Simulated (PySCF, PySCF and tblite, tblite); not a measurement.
# C9H10O: conformers and averaged spectra

Which conformers does C9H10O (`C=CCOc1ccccc1`) populate, and what do their averaged NMR parameters look like?

Computed with tblite 0.8.0 (tight binding) and PySCF 2.14.0 (DFT, with response routines of our own); each step states its level. Atoms count from 0 throughout.

### Step 1. The molecule as given

20 atoms, charge 0, multiplicity 1; geometry from: MMFF94s geometry.

Bonds of the start (Å): C0–C1 1.34, C0–H10 1.09, C0–H11 1.08, C1–C2 1.48, C1–H12 1.10, C2–H13 1.10, C2–H14 1.11, C2–O3 1.43, C4–C5 1.40, C4–C9 1.39, C5–C6 1.39, C5–H15 1.08, C6–C7 1.40, C6–H16 1.09, C7–C8 1.39, C7–H17 1.09, C8–C9 1.39, C8–H18 1.09, C9–H19 1.09, O3–C4 1.37.

### Step 2. GFN2-xTB relaxation, conformer 1

Job settings and geometry (Å):

```
{"job": {"xc": "GFN2-xTB", "basis": "xTB", "kind": "relax"}, "charge": 0, "multiplicity": 1}
C      3.172700     0.929400     0.403200
C      2.644600    -0.234600    -0.003200
C      1.756800    -0.425300    -1.175100
O      0.625000    -1.221500    -0.829300
C     -0.521600    -0.612100    -0.399200
C     -1.650300    -1.439900    -0.363900
C     -2.882200    -0.937700     0.045900
C     -2.995300     0.398900     0.430900
C     -1.877300     1.220900     0.397300
C     -0.647400     0.721900    -0.012200
H      2.953500     1.856200    -0.124700
H      3.806300     0.981600     1.277200
H      2.884600    -1.139200     0.576000
H      2.306700    -0.987300    -1.939200
H      1.449200     0.527900    -1.655500
H     -1.558700    -2.481900    -0.639700
H     -3.748500    -1.592200     0.079900
H     -3.963600     0.780500     0.749600
H     -1.971100     2.267100     0.706400
H      0.211400     1.397900     0.000500
```

The run is started by

```
$ OMP_NUM_THREADS=1 python ens_run.py task.json out
```

The driver reads the study from task.json and runs its stages one after another.

Output:

```text
step      E/eV     max force
  0    -772.27951    1.802
  1    -772.31597    1.232
  2    -772.33465    0.325
  3    -772.34336    0.230
  4    -772.34917    0.169
  5    -772.35167    0.120
  6    -772.35414    0.107
  7    -772.35562    0.094
  8    -772.35658    0.074
  9    -772.35718    0.051
 10    -772.35768    0.065
 11    -772.35820    0.055
 12    -772.35878    0.057
 13    -772.35938    0.053
 14    -772.35999    0.076
 15    -772.36058    0.081
 16    -772.36121    0.067
 17    -772.36192    0.073
 18    -772.36268    0.057
 19    -772.36335    0.062
 20    -772.36387    0.066
 21    -772.36435    0.063
 22    -772.36498    0.061
 23    -772.36590    0.088
 24    -772.36707    0.106
 25    -772.36826    0.097
 26    -772.36945    0.095
 27    -772.37082    0.107
 28    -772.37259    0.135
 29    -772.37467    0.112
 30    -772.37657    0.101
 31    -772.37815    0.087
 32    -772.37954    0.111
 33    -772.38084    0.104
 34    -772.38204    0.069
 35    -772.38308    0.082
 36    -772.38388    0.114
 37    -772.38508    0.108
 38    -772.38628    0.061
 39    -772.38679    0.044
 40    -772.38717    0.042
 41    -772.38755    0.042
 42    -772.38802    0.040
 43    -772.38846    0.031
 44    -772.38846    0.031
 45    -772.38858    0.026
 46    -772.38884    0.037
 47    -772.38897    0.047
 48    -772.38914    0.046
 49    -772.38930    0.031
 50    -772.38946    0.029
 51    -772.38957    0.021
 52    -772.38965    0.022
 53    -772.38974    0.026
 54    -772.38984    0.024
 55    -772.38995    0.024
 56    -772.39004    0.021
 57    -772.39012    0.021
 58    -772.39018    0.020
 59    -772.39025    0.021
 60    -772.39031    0.015
 61    -772.39036    0.014
 62    -772.39040    0.013
 63    -772.39043    0.013
 64    -772.39046    0.010
 65    -772.39048    0.011
 66    -772.39050    0.011
 67    -772.39052    0.013
 68    -772.39054    0.012
 69    -772.39056    0.010
 70    -772.39058    0.010
 71    -772.39059    0.010
 72    -772.39061    0.012
 73    -772.39063    0.011
 74    -772.39065    0.012
 75    -772.39067    0.011
 76    -772.39069    0.011
 77    -772.39071    0.010
 78    -772.39073    0.011
 79    -772.39076    0.014
 80    -772.39079    0.016
 81    -772.39083    0.015
 82    -772.39086    0.015
 83    -772.39090    0.014
 84    -772.39095    0.018
 85    -772.39100    0.021
 86    -772.39106    0.018
 87    -772.39111    0.014
 88    -772.39115    0.013
 89    -772.39119    0.014
 90    -772.39123    0.016
 91    -772.39126    0.014
 92    -772.39131    0.016
 93    -772.39136    0.016
 94    -772.39140    0.015
 95    -772.39143    0.013
 96    -772.39145    0.012
 97    -772.39147    0.011
 98    -772.39150    0.012
 99    -772.39152    0.010
100    -772.39153    0.009
101    -772.39155    0.009
102    -772.39156    0.008
103    -772.39157    0.008
104    -772.39157    0.006
105    -772.39158    0.006
106    -772.39159    0.005
107    -772.39159    0.005
108    -772.39160    0.005
109    -772.39160    0.005
110    -772.39160    0.005
111    -772.39161    0.003
```

Gain 0.112 eV; displacement 0.25 Å root mean square.

**GFN2-xTB relaxation, conformer 2**

Job settings and geometry (Å):

```
{"job": {"xc": "GFN2-xTB", "basis": "xTB", "kind": "relax"}, "charge": 0, "multiplicity": 1}
C      3.003600     0.467000     0.257900
C      2.678000    -0.807100     0.010600
C      1.504700    -1.326500    -0.749100
O      0.655900    -0.271100    -1.255700
C     -0.464300     0.029200    -0.517500
C     -0.647800    -0.207200     0.835700
C     -1.830800     0.179900     1.463000
C     -2.832900     0.811700     0.742400
C     -2.651700     1.059200    -0.617800
C     -1.473400     0.678800    -1.240500
H      2.375400     1.283500    -0.110500
H      3.878200     0.729100     0.828300
H      3.339800    -1.581100     0.418900
H      0.942000    -2.068200    -0.174400
H      1.873900    -1.846000    -1.629900
H      0.129400    -0.666100     1.454400
H     -1.965100    -0.006200     2.532400
H     -3.762500     1.100600     1.229500
H     -3.435400     1.564500    -1.184200
H     -1.322100     0.886600    -2.296800
```

Output:

```text
step      E/eV     max force
  0    -772.25555    1.450
  1    -772.31501    0.801
  2    -772.33228    0.407
  3    -772.34206    0.213
  4    -772.34691    0.146
  5    -772.34892    0.121
  6    -772.35130    0.100
  7    -772.35262    0.077
  8    -772.35343    0.061
  9    -772.35397    0.047
 10    -772.35441    0.048
 11    -772.35478    0.046
 12    -772.35514    0.043
 13    -772.35557    0.051
 14    -772.35607    0.065
 15    -772.35666    0.080
 16    -772.35747    0.077
 17    -772.35871    0.106
 18    -772.36061    0.122
 19    -772.36296    0.117
 20    -772.36507    0.106
 21    -772.36657    0.108
 22    -772.36782    0.102
 23    -772.36931    0.102
 24    -772.37097    0.110
 25    -772.37247    0.104
 26    -772.37376    0.086
 27    -772.37494    0.088
 28    -772.37612    0.084
 29    -772.37735    0.084
 30    -772.37866    0.086
 31    -772.38007    0.091
 32    -772.38136    0.064
 33    -772.38222    0.057
 34    -772.38272    0.054
 35    -772.38317    0.056
 36    -772.38377    0.058
 37    -772.38450    0.056
 38    -772.38529    0.064
 39    -772.38608    0.062
 40    -772.38693    0.073
 41    -772.38787    0.070
 42    -772.38881    0.070
 43    -772.38972    0.062
 44    -772.39061    0.069
 45    -772.39146    0.057
 46    -772.39214    0.061
 47    -772.39257    0.055
 48    -772.39282    0.049
 49    -772.39311    0.040
 50    -772.39342    0.036
 51    -772.39342    0.036
 52    -772.39352    0.027
 53    -772.39364    0.021
 54    -772.39369    0.020
 55    -772.39381    0.029
 56    -772.39391    0.030
 57    -772.39397    0.017
 58    -772.39401    0.016
 59    -772.39405    0.014
 60    -772.39409    0.019
 61    -772.39414    0.019
 62    -772.39419    0.019
 63    -772.39425    0.025
 64    -772.39431    0.022
 65    -772.39436    0.018
 66    -772.39441    0.018
 67    -772.39447    0.019
 68    -772.39455    0.024
 69    -772.39467    0.030
 70    -772.39479    0.025
 71    -772.39488    0.021
 72    -772.39494    0.022
 73    -772.39501    0.021
 74    -772.39510    0.027
 75    -772.39523    0.024
 76    -772.39537    0.025
 77    -772.39548    0.024
 78    -772.39559    0.021
 79    -772.39568    0.022
 80    -772.39577    0.019
 81    -772.39583    0.018
 82    -772.39589    0.015
 83    -772.39593    0.013
 84    -772.39596    0.011
 85    -772.39598    0.008
 86    -772.39599    0.011
 87    -772.39601    0.011
 88    -772.39603    0.009
 89    -772.39605    0.012
 90    -772.39606    0.012
 91    -772.39608    0.009
 92    -772.39609    0.008
 93    -772.39611    0.007
 94    -772.39611    0.007
 95    -772.39612    0.008
 96    -772.39613    0.009
 97    -772.39614    0.009
 98    -772.39615    0.008
 99    -772.39617    0.008
100    -772.39618    0.009
101    -772.39619    0.007
102    -772.39620    0.006
103    -772.39621    0.006
104    -772.39621    0.007
105    -772.39622    0.006
106    -772.39623    0.006
107    -772.39623    0.005
108    -772.39624    0.006
109    -772.39624    0.007
110    -772.39625    0.008
111    -772.39627    0.008
112    -772.39628    0.009
113    -772.39630    0.008
114    -772.39631    0.007
115    -772.39633    0.007
116    -772.39634    0.008
117    -772.39635    0.007
118    -772.39637    0.008
119    -772.39638    0.005
120    -772.39639    0.006
121    -772.39639    0.005
122    -772.39640    0.007
123    -772.39640    0.007
124    -772.39641    0.006
125    -772.39641    0.006
126    -772.39642    0.005
127    -772.39642    0.005
128    -772.39643    0.005
129    -772.39644    0.004
130    -772.39644    0.003
```

The energy fell by 0.141 eV, and the atoms moved 0.30 Å (root mean square).

### Step 3. GFN2-xTB relaxation, conformer 3

Job settings and geometry (Å):

```
{"job": {"xc": "GFN2-xTB", "basis": "xTB", "kind": "relax"}, "charge": 0, "multiplicity": 1}
C     -4.005300     0.460000     0.174700
C     -2.994500     0.314800    -0.684100
C     -1.667900    -0.330900    -0.325400
O     -0.653200     0.623800    -0.640500
C      0.638100     0.223700    -0.401000
C      1.595900     1.192900    -0.713200
C      2.960300     0.931800    -0.534600
C      3.371900    -0.307000    -0.041500
C      2.418000    -1.286000     0.259000
C      1.047500    -1.017600     0.081800
H     -3.960300     0.125600     1.204700
H     -4.938000     0.937400    -0.145000
H     -3.096200     0.671000    -1.685800
H     -1.554200    -1.227600    -0.947000
H     -1.648900    -0.585400     0.736500
H      1.284200     2.164400    -1.076800
H      3.697900     1.693800    -0.766100
H      4.421400    -0.527200     0.095600
H      2.729100    -2.248300     0.642500
H      0.349300    -1.798400     0.331800
```

Output:

```text
step      E/eV     max force
  0    -772.25106    1.331
  1    -772.30899    0.774
  2    -772.32633    0.371
  3    -772.33342    0.202
  4    -772.33546    0.106
  5    -772.33658    0.080
  6    -772.33742    0.071
  7    -772.33809    0.069
  8    -772.33880    0.071
  9    -772.33948    0.071
 10    -772.33999    0.043
 11    -772.34031    0.037
 12    -772.34031    0.037
 13    -772.34043    0.030
 14    -772.34069    0.034
 15    -772.34076    0.032
 16    -772.34086    0.027
 17    -772.34095    0.037
 18    -772.34102    0.024
 19    -772.34111    0.026
 20    -772.34120    0.022
 21    -772.34129    0.023
 22    -772.34138    0.022
 23    -772.34144    0.016
 24    -772.34148    0.014
 25    -772.34151    0.017
 26    -772.34155    0.015
 27    -772.34158    0.012
 28    -772.34161    0.011
 29    -772.34163    0.013
 30    -772.34166    0.018
 31    -772.34171    0.022
 32    -772.34180    0.024
 33    -772.34191    0.026
 34    -772.34203    0.024
 35    -772.34214    0.028
 36    -772.34225    0.031
 37    -772.34235    0.024
 38    -772.34244    0.025
 39    -772.34253    0.023
 40    -772.34264    0.026
 41    -772.34273    0.025
 42    -772.34280    0.016
 43    -772.34286    0.016
 44    -772.34291    0.014
 45    -772.34295    0.016
 46    -772.34299    0.017
 47    -772.34302    0.016
 48    -772.34305    0.014
 49    -772.34309    0.015
 50    -772.34313    0.014
 51    -772.34317    0.016
 52    -772.34319    0.016
 53    -772.34322    0.018
 54    -772.34326    0.017
 55    -772.34330    0.015
 56    -772.34333    0.015
 57    -772.34336    0.014
 58    -772.34341    0.022
 59    -772.34345    0.019
 60    -772.34349    0.014
 61    -772.34353    0.012
 62    -772.34356    0.015
 63    -772.34360    0.019
 64    -772.34366    0.018
 65    -772.34373    0.020
 66    -772.34381    0.030
 67    -772.34393    0.033
 68    -772.34406    0.027
 69    -772.34415    0.023
 70    -772.34419    0.016
 71    -772.34422    0.014
 72    -772.34424    0.013
 73    -772.34426    0.009
 74    -772.34428    0.007
 75    -772.34429    0.008
 76    -772.34431    0.009
 77    -772.34432    0.010
 78    -772.34434    0.007
 79    -772.34435    0.007
 80    -772.34436    0.009
 81    -772.34437    0.008
 82    -772.34437    0.008
 83    -772.34438    0.007
 84    -772.34439    0.006
 85    -772.34439    0.005
 86    -772.34440    0.007
 87    -772.34440    0.008
 88    -772.34441    0.008
 89    -772.34442    0.005
 90    -772.34442    0.005
 91    -772.34443    0.005
 92    -772.34443    0.006
 93    -772.34444    0.007
 94    -772.34444    0.004
 95    -772.34445    0.005
 96    -772.34445    0.005
 97    -772.34445    0.006
 98    -772.34446    0.005
 99    -772.34447    0.006
100    -772.34448    0.006
101    -772.34449    0.007
102    -772.34450    0.007
103    -772.34451    0.005
104    -772.34451    0.006
105    -772.34452    0.005
106    -772.34452    0.005
107    -772.34452    0.004
108    -772.34453    0.003
```

Relaxing gained 0.093 eV and moved the atoms by 0.11 Å on average (rms).

**GFN2-xTB relaxation, conformer 4**

Job settings and geometry (Å):

```
{"job": {"xc": "GFN2-xTB", "basis": "xTB", "kind": "relax"}, "charge": 0, "multiplicity": 1}
C     -3.791100    -0.143100    -0.795500
C     -2.472300    -0.239600    -0.706500
C     -1.717200    -0.555000     0.575500
O     -0.774800     0.485200     0.830300
C      0.514300     0.307900     0.424400
C      1.417900     1.232500     0.941800
C      2.774300     1.189200     0.591400
C      3.232200     0.219200    -0.289100
C      2.331300    -0.706300    -0.831600
C      0.968800    -0.655900    -0.477100
H     -4.452200    -0.277300     0.063000
H     -4.272600     0.090800    -1.743800
H     -1.869100    -0.087400    -1.577500
H     -1.272100    -1.550500     0.543600
H     -2.423700    -0.548900     1.422900
H      1.070100     1.996600     1.648500
H      3.469100     1.911700     1.018900
H      4.275200     0.169700    -0.569300
H      2.676200    -1.453600    -1.527500
H      0.310600    -1.374600    -0.933200
```

Output:

```text
step      E/eV     max force
  0    -772.24021    1.195
  1    -772.29841    0.465
  2    -772.31536    0.334
  3    -772.32502    0.215
  4    -772.32727    0.184
  5    -772.32911    0.111
  6    -772.33076    0.082
  7    -772.33178    0.083
  8    -772.33270    0.073
  9    -772.33335    0.071
 10    -772.33391    0.068
 11    -772.33446    0.052
 12    -772.33501    0.056
 13    -772.33549    0.049
 14    -772.33588    0.042
 15    -772.33619    0.039
 16    -772.33619    0.039
 17    -772.33633    0.032
 18    -772.33663    0.051
 19    -772.33674    0.039
 20    -772.33692    0.037
 21    -772.33705    0.031
 22    -772.33717    0.030
 23    -772.33736    0.037
 24    -772.33758    0.050
 25    -772.33784    0.047
 26    -772.33816    0.041
 27    -772.33858    0.051
 28    -772.33911    0.059
 29    -772.33981    0.065
 30    -772.34080    0.097
 31    -772.34216    0.114
 32    -772.34369    0.090
 33    -772.34498    0.088
 34    -772.34579    0.068
 35    -772.34643    0.062
 36    -772.34724    0.069
 37    -772.34829    0.089
 38    -772.34941    0.085
 39    -772.35027    0.062
 40    -772.35093    0.078
 41    -772.35144    0.055
 42    -772.35178    0.056
 43    -772.35206    0.055
 44    -772.35239    0.042
 45    -772.35268    0.048
 46    -772.35285    0.029
 47    -772.35296    0.022
 48    -772.35307    0.032
 49    -772.35320    0.037
 50    -772.35332    0.033
 51    -772.35342    0.024
 52    -772.35351    0.024
 53    -772.35360    0.027
 54    -772.35370    0.023
 55    -772.35376    0.018
 56    -772.35381    0.016
 57    -772.35386    0.017
 58    -772.35392    0.019
 59    -772.35397    0.016
 60    -772.35401    0.016
 61    -772.35405    0.016
 62    -772.35410    0.016
 63    -772.35415    0.017
 64    -772.35421    0.016
 65    -772.35425    0.014
 66    -772.35429    0.017
 67    -772.35433    0.016
 68    -772.35438    0.014
 69    -772.35441    0.015
 70    -772.35444    0.012
 71    -772.35448    0.014
 72    -772.35451    0.014
 73    -772.35454    0.014
 74    -772.35458    0.013
 75    -772.35463    0.016
 76    -772.35467    0.014
 77    -772.35470    0.016
 78    -772.35473    0.015
 79    -772.35476    0.014
 80    -772.35479    0.018
 81    -772.35484    0.018
 82    -772.35488    0.013
 83    -772.35491    0.013
 84    -772.35494    0.017
 85    -772.35497    0.015
 86    -772.35501    0.016
 87    -772.35504    0.011
 88    -772.35506    0.009
 89    -772.35507    0.008
 90    -772.35508    0.005
 91    -772.35509    0.006
 92    -772.35509    0.006
 93    -772.35510    0.006
 94    -772.35511    0.005
 95    -772.35511    0.004
 96    -772.35511    0.005
 97    -772.35512    0.005
 98    -772.35513    0.005
 99    -772.35513    0.006
100    -772.35514    0.004
101    -772.35514    0.004
```

Relaxing gained 0.115 eV and moved the atoms by 0.23 Å on average (rms).

### Step 4. GFN2-xTB relaxation, conformer 5

Job settings and geometry (Å):

```
{"job": {"xc": "GFN2-xTB", "basis": "xTB", "kind": "relax"}, "charge": 0, "multiplicity": 1}
C      3.701500    -0.099100     0.433300
C      3.049100    -0.062200    -0.753500
C      1.573500    -0.027500    -0.957900
O      0.869100    -0.010300     0.274900
C     -0.497600     0.018200     0.243100
C     -1.127500     0.023500     1.482700
C     -2.513600     0.064100     1.581300
C     -3.285100     0.098800     0.434300
C     -2.669900     0.086900    -0.819000
C     -1.284200     0.052000    -0.914600
H      3.149500    -0.093000     1.374600
H      4.773000    -0.129400     0.482000
H      3.646800    -0.072300    -1.642400
H      1.285800    -0.909000    -1.547400
H      1.327200     0.895000    -1.524300
H     -0.521300    -0.000500     2.401300
H     -2.987000     0.067200     2.566100
H     -4.376500     0.117300     0.503500
H     -3.281600     0.119000    -1.716200
H     -0.836400     0.053000    -1.904700
```

Output:

```text
step      E/eV     max force
  0    -772.24179    2.517
  1    -772.28457    2.079
  2    -772.31728    0.230
  3    -772.32250    0.152
  4    -772.32730    0.111
  5    -772.32849    0.092
  6    -772.32993    0.069
  7    -772.33069    0.084
  8    -772.33161    0.091
  9    -772.33224    0.062
 10    -772.33276    0.055
 11    -772.33323    0.061
 12    -772.33381    0.073
 13    -772.33441    0.067
 14    -772.33492    0.067
 15    -772.33534    0.059
 16    -772.33575    0.058
 17    -772.33616    0.070
 18    -772.33647    0.051
 19    -772.33665    0.034
 20    -772.33665    0.034
 21    -772.33671    0.026
 22    -772.33683    0.025
 23    -772.33688    0.024
 24    -772.33700    0.027
 25    -772.33709    0.043
 26    -772.33717    0.019
 27    -772.33723    0.018
 28    -772.33727    0.016
 29    -772.33732    0.018
 30    -772.33737    0.020
 31    -772.33744    0.023
 32    -772.33751    0.023
 33    -772.33760    0.022
 34    -772.33768    0.023
 35    -772.33778    0.025
 36    -772.33789    0.027
 37    -772.33800    0.026
 38    -772.33811    0.021
 39    -772.33821    0.025
 40    -772.33829    0.020
 41    -772.33833    0.010
 42    -772.33835    0.008
 43    -772.33836    0.007
 44    -772.33837    0.005
 45    -772.33837    0.002
```

Gain 0.097 eV; displacement 0.05 Å root mean square.

### Step 5. DFT optimisation, start 1: PBE0-D3(BJ)/def2-SVP

Job settings and geometry (Å):

```
{"job": {"kind": "geom", "xc": "PBE0", "basis": "def2-SVP", "d3": "d3bj", "grid": 1, "maxiter": 40}, "charge": 0, "multiplicity": 1}
C      3.118620     0.965872     0.361879
C      2.414804    -0.122707     0.117334
C      1.761426    -0.431082    -1.199653
O      0.578887    -1.192996    -1.076339
C     -0.527789    -0.617130    -0.525471
C     -1.417192    -1.497437     0.092706
C     -2.573460    -1.024984     0.676848
C     -2.865173     0.330262     0.653858
C     -1.985138     1.203148     0.042930
C     -0.818849     0.741685    -0.545746
H      3.257045     1.731914    -0.384357
H      3.592552     1.134443     1.313126
H      2.279875    -0.885069     0.872654
H      2.427407    -1.074696    -1.787560
H      1.578607     0.487951    -1.772795
H     -1.174666    -2.548638     0.099726
H     -3.252506    -1.717224     1.152511
H     -3.770368     0.700495     1.110710
H     -2.200880     2.261497     0.020816
H     -0.144664     1.447179    -1.004627
```

Output:

```text
step      E/eV     max force
  0    -11520.56680   0.8836
  1    -11520.63780   0.2772
  2    -11520.65791   0.2301
  3    -11520.66037   0.2986
  4    -11520.66696   0.2350
  5    -11520.65617   0.4209
  6    -11520.67468   0.0987
  7    -11520.67879   0.1014
  8    -11520.68053   0.0654
  9    -11520.68138   0.0789
 10    -11520.68188   0.0325
 11    -11520.68174   0.0640
 12    -11520.68198   0.0185
```

It took 3.3 min on 1 thread of Arm Neoverse V2, shared host; peak memory 0.81 GiB.

Gain 0.115 eV; displacement 0.35 Å root mean square.

[end of part 1 of 4]
